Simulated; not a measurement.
## FSr (charge +1): vertical energies of changing the electron count, step by step

Computed with an electronic-structure code, Python API.

Notebook, run cell by cell (the value of a cell's last expression is shown):

```python
import dft as az
```

```python
def energy_of(molecule, charge=0, unpaired=0):
    calc = (
        molecule.calculation()
        .basis(gaussian="def2-SVPD")
        .functional("r2scan0")
    )
    if charge:
        calc = calc.charge(charge)
    if unpaired:
        calc = calc.spin("collinear", total=unpaired)
    report = calc.run(threads=1, pin="off").report
    if report["published_state_doubts"]:
        print("  doubts:", report["published_state_doubts"])
    return report["free_energy_ev"]
```

```python
GEOMETRY = """
Sr    0.00000    0.00000    0.00000
F     0.00000    0.00000    2.42500
"""
```

```python
mol = az.Crystal.molecule()
for line in GEOMETRY.strip().splitlines():
    symbol, *xyz = line.split()
    mol = mol.atom(symbol, [float(v) for v in xyz])
```

```python
# total-energy differences at one geometry
parent = energy_of(mol, 1, 0)
cation = energy_of(mol, 2, 1)
print(f"E(N)   = {parent:.5f} eV")
print(f"E(N-1) = {cation:.5f} eV  (1 unpaired)")
print(f"vertical ionisation energy {cation - parent:.3f} eV")
anion = energy_of(mol, 0, 1)
print(f"E(N+1) = {anion:.5f} eV  (1 unpaired)")
print(f"vertical electron affinity {parent - anion:.3f} eV" + ("" if anion < parent else " (unbound in this basis)"))
print(f"fundamental gap IP - EA = {cation + anion - 2 * parent:.3f} eV")
```

    E(N)   = -3543.86671 eV
    E(N-1) = -3528.62420 eV  (1 unpaired)
    vertical ionisation energy 15.243 eV
    E(N+1) = -3549.72881 eV  (1 unpaired)
    vertical electron affinity 5.862 eV
    fundamental gap IP - EA = 9.380 eV

At this unrelaxed geometry removing an electron costs 15.24 eV and adding one releases 5.86 eV.

What to keep in mind:
- Total energies depend on the basis set; only differences at equal settings carry meaning.
- The geometry is a force-field or estimated start, not a minimum of this method, and the basis set is short of its limit. All parts are taken at fixed geometry, without zero-point energy. At an unrelaxed start these energies can be a whole eV from those at the minimum, and a small affinity can change sign.
- def2 sets replace the cores of elements past krypton by effective core potentials.
- The spin state was assumed, and another may lie lower.
- Finished in 11 s on 1 thread of Arm Neoverse V1, on a shared host, peak memory 0.24 GiB.
